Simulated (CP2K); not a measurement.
# GFN2-xTB run of CH4F2NOV (SMILES C[N]=[V]([OH])([F])[F])

Aim: the energy difference between two shapes of CH4F2NOV at GFN2-xTB, from 2 runs. 

The results are computed with CP2K 2026.2.

6 further runs of the same task are left out: 4 that didn't finish, 2 set aside as unsound or not needed.

**1. The molecule**

CH4F2NOV: 10 atoms, total charge 0, spin state singlet. SMILES: `C[N]=[V]([OH])([F])[F]`. Geometry: a rough force-field guess. This is one conformer, not always the lowest.

Bond lengths: C1–N2 1.502 Å, N2–V3 1.839 Å, V3–O4 2.046 Å, V3–F5 1.895 Å, V3–F6 1.950 Å, C1–H7 1.082 Å, C1–H8 1.072 Å, C1–H9 1.103 Å, O4–H10 0.993 Å. Some angles: C1–N2–V3 120.5°, N2–V3–O4 109.6°, N2–V3–F5 110.9°, N2–V3–F6 109.3°, O4–V3–F5 110.3°, O4–V3–F6 106.6°, F5–V3–F6 110.0°, N2–C1–H7 107.2°, N2–C1–H8 106.4°, N2–C1–H9 106.6°.

**2. Energy and forces at GFN2-xTB**

File job.inp:

```
&force_eval
    method Quickstep
    &dft
        &qs
            method XTB
            eps_default 1.0E-10
            &xtb
                gfn_type TBLITE
                &tblite
                    method GFN2
                &end tblite
                check_atomic_charges F
            &end xtb
        &end qs
        &poisson
            periodic NONE
            poisson_solver ANALYTIC
        &end poisson
        &scf
            scf_guess ATOMIC
            eps_scf 1.0E-07
            max_scf 150
            added_mos 2
            &diagonalization
                algorithm STANDARD
            &end diagonalization
            &mixing
                method DIRECT_P_MIXING
                alpha 0.4
            &end mixing
            &smear ON
                method FERMI_DIRAC
                electronic_temperature [K] 300
            &end smear
        &end scf
        &print
            &moments
                periodic F
                reference COM
                max_moment 1
            &end moments
            &mo ON
                energies T
                occupation_numbers T
                ndigits 6
                &each
                    qs_scf 0
                &end each
                add_last NUMERIC
            &end mo
            &hirshfeld OFF
            &end hirshfeld
        &end print
    &end dft
    &subsys
        &cell
            abc 11 12.7 11.6
            periodic NONE
        &end cell
        &coord
            SCALED T
            C    0.51761818   0.37059449   0.54807759
            N    0.43381818   0.45712992   0.50953448
            V    0.48776364   0.59405906   0.50222414
            O    0.63660909   0.60254724   0.39687931
            F    0.36339091   0.68464961   0.44800000
            F    0.54125455   0.63882283   0.65477586
            H    0.52524545   0.31535039   0.47742241
            H    0.47760000   0.33715354   0.62400000
            H    0.60420000   0.40847638   0.57205172
            H    0.61777273   0.54235039   0.34522414
        &end coord
    &end subsys
    &print
        &forces ON
        &end forces
    &end print
&end force_eval
&global
    project job
    run_type ENERGY_FORCE
    print_level MEDIUM
&end global
```

Launch:

```bash
$ OMP_NUM_THREADS=1 cp2k.psmp -i job.inp > job.out 2>&1
```

The program printed:

```text
CP2K| version string:                                       CP2K version 2026.2
[...]
 GLOBAL| Method name                                                        CP2K
[...]
 GLOBAL| Run type                                                   ENERGY_FORCE
[...]
                             - Atoms:                                         10
[...]
                             - Spherical basis functions:                     33
[...]
 Number of electrons:                                                         38
[...]
  *** SCF run converged in    32 steps ***
[...]
  Fermi energy:                                                -0.42543437695479
[...]
 TB_DIPOLE| Moment [Debye]          0.86935574      -6.85923891      -0.56255031
 TB_DIPOLE| Derivative [a.u.]       0.00000000       0.00000000       0.00000000
[...]
 ENERGY| Total FORCE_EVAL ( QS ) energy [hartree]            -22.581890366224293
 FORCES| Atomic forces [hartree/bohr]
 FORCES|   Atom     x               y               z               |f|
 FORCES|      1 -3.21426842E-02  4.60049510E-02 -1.65498307E-02   5.85107217E-02
 FORCES|      2  6.89966456E-02  3.92521983E-02  8.97927980E-03   7.98867927E-02
 FORCES|      3 -9.03911895E-03 -5.74101173E-03  8.38506888E-03   1.36005245E-02
 FORCES|      4 -4.93158992E-02 -2.91041585E-02  1.47087804E-02   5.91224000E-02
 FORCES|      5  2.51234766E-02 -2.97349051E-02  1.11555136E-02   4.04944335E-02
 FORCES|      6 -1.23180643E-02 -1.82949218E-02 -3.72935538E-02   4.33272204E-02
 FORCES|      7  1.60398914E-03 -5.45513302E-03 -1.04612252E-03   5.78149027E-03
 FORCES|      8 -5.51382341E-03 -9.63495303E-03  7.93034432E-03   1.36427611E-02
 FORCES|      9  1.47572517E-04 -3.50995899E-03 -3.13004238E-03   4.70518384E-03
 FORCES|     10  1.24579062E-02  1.62178929E-02  6.86056240E-03   2.15705074E-02
 FORCES| Sum     3.46944695E-18  7.28583860E-17 -2.02962647E-16
 FORCES| Total atomic force                                       2.15671550E-16
[...]
```

Wall time 0.91 s (1 thread of AMD EPYC 9R45 (Zen 5), shared host); peak memory 0.19 GiB.

**3. The distorted shape, same level**

File job.inp:

```
&GLOBAL
  PROJECT_NAME job
  RUN_TYPE ENERGY_FORCE
  PRINT_LEVEL MEDIUM
&END GLOBAL

&FORCE_EVAL
  METHOD QUICKSTEP
  &DFT
    CHARGE 0
    MULTIPLICITY 1
    &QS
      METHOD XTB
      EPS_DEFAULT 1.0E-10
      &XTB
        GFN_TYPE TBLITE
        &TBLITE
          METHOD GFN2
        &END TBLITE
        CHECK_ATOMIC_CHARGES F
      &END XTB
    &END QS
    &POISSON
      PERIODIC NONE
      POISSON_SOLVER ANALYTIC
    &END POISSON
    # self-consistent field
    &SCF
      SCF_GUESS ATOMIC
      EPS_SCF 1.0E-07
      MAX_SCF 150
      ADDED_MOS 2
      &DIAGONALIZATION
        ALGORITHM STANDARD
      &END DIAGONALIZATION
      &MIXING
        METHOD DIRECT_P_MIXING
        ALPHA 0.4
      &END MIXING
      &SMEAR ON
        METHOD FERMI_DIRAC
        ELECTRONIC_TEMPERATURE [K] 300
      &END SMEAR
    &END SCF
    # extra output
    &PRINT
      &MOMENTS
        PERIODIC F
        REFERENCE COM
        MAX_MOMENT 1
      &END MOMENTS
      &MO ON
        ENERGIES T
        OCCUPATION_NUMBERS T
        NDIGITS 6
        &EACH
          QS_SCF 0
        &END EACH
        ADD_LAST NUMERIC
      &END MO
      &HIRSHFELD OFF
      &END HIRSHFELD
    &END PRINT
  &END DFT
  # atoms, cell and kinds
  &SUBSYS
    # vacuum box
    &CELL
      ABC [angstrom] 10.9 12.7 11.6
      PERIODIC NONE
    &END CELL
    &COORD
      SCALED T
      C    0.51897968   0.37310776   0.54603948
      N    0.42891784   0.45805650   0.51120405
      V    0.48507509   0.59400091   0.50390034
      O    0.63315904   0.60682705   0.39744931
      F    0.36684096   0.68507571   0.45081181
      F    0.53728463   0.64027681   0.65465267
      H    0.52425867   0.31492429   0.47701957
      H    0.47890821   0.33662996   0.62611103
      H    0.59966693   0.41147295   0.57379250
      H    0.61663647   0.54202272   0.34534733
    &END COORD
  &END SUBSYS
  # extra output
  &PRINT
    &FORCES ON
    &END FORCES
  &END PRINT
&END FORCE_EVAL
```

Launch:

```bash
$ OMP_NUM_THREADS=1 cp2k.psmp -i job.inp -o job.out
```

The program printed:

```text
CP2K| version string:                                       CP2K version 2026.2
[...]
 GLOBAL| Method name                                                        CP2K
[...]
 GLOBAL| Run type                                                   ENERGY_FORCE
[...]
                             - Atoms:                                         10
[...]
                             - Spherical basis functions:                     33
[...]
 Number of electrons:                                                         38
[...]
  *** SCF run converged in    29 steps ***
[...]
  Fermi energy:                                                -0.42284578868485
[...]
 TB_DIPOLE| Moment [Debye]          0.86491446      -6.67248304      -0.65986959
 TB_DIPOLE| Derivative [a.u.]       0.00000000       0.00000000       0.00000000
[...]
 ENERGY| Total FORCE_EVAL ( QS ) energy [hartree]            -22.579970125079342
 FORCES| Atomic forces [hartree/bohr]
 FORCES|   Atom     x               y               z               |f|
 FORCES|      1 -7.37648756E-02  1.67272893E-02  4.40695016E-03   7.57659573E-02
 FORCES|      2  7.30412793E-02  3.45947370E-02  5.58041367E-03   8.10121307E-02
 FORCES|      3 -6.60715546E-03 -8.98100483E-04  7.32122774E-03   9.90259882E-03
 FORCES|      4 -5.06966332E-02 -5.12875650E-02  1.27022712E-03   7.21261147E-02
 FORCES|      5  1.97134483E-02 -2.85478497E-02  9.72443347E-03   3.60300482E-02
 FORCES|      6 -1.08633369E-02 -1.93463761E-02 -3.54068709E-02   4.17844572E-02
 FORCES|      7  3.98408871E-03  2.33083268E-03  1.94805741E-03   5.01005704E-03
 FORCES|      8  3.39999708E-03  1.33339785E-03 -1.53360922E-02   1.57649502E-02
 FORCES|      9  2.66688635E-02  8.77869469E-03 -8.04134116E-04   2.80880827E-02
 FORCES|     10  1.51243244E-02  3.63149397E-02  2.12957877E-02   4.47328806E-02
 FORCES| Sum     1.57859836E-16  1.45716772E-16 -6.59194921E-17
 FORCES| Total atomic force                                       2.24718680E-16
[...]
```

Wall time 0.88 s (1 thread of AMD EPYC 9R45 (Zen 5), shared host); peak memory 0.19 GiB.

**4. Outcome**

Level: GFN2-xTB.

```
                                                  quantity         value
                                 first shape: total energy  -22.58189 Eh
    first shape: dipole moment (from atomic charges alone)        6.94 D
                                  first shape: HOMO energy     -12.08 eV
                                  first shape: LUMO energy     -11.07 eV
                                first shape: HOMO–LUMO gap       1.01 eV
                     first shape: largest force on an atom    4.108 eV/Å
                             distorted shape: total energy  -22.57997 Eh
distorted shape: dipole moment (from atomic charges alone)        6.76 D
                              distorted shape: HOMO energy     -12.00 eV
                              distorted shape: LUMO energy     -11.02 eV
                            distorted shape: HOMO–LUMO gap       0.98 eV
                 distorted shape: largest force on an atom    4.166 eV/Å
                    energy change with the atoms displaced      0.052 eV
```

With the atoms displaced the energy rises by 0.05 eV (5.0 kJ/mol). The first shape isn't relaxed at this level, so the change isn't measured from a minimum. The largest force (first shape) is 4.11 eV/Å: the shape isn't a stationary point for this species at this level. The dipole (first shape) comes from point charges on the atoms alone, without atomic dipoles, so it is partial. The dipole (distorted shape) comes from point charges on the atoms alone, without atomic dipoles, so it is partial.
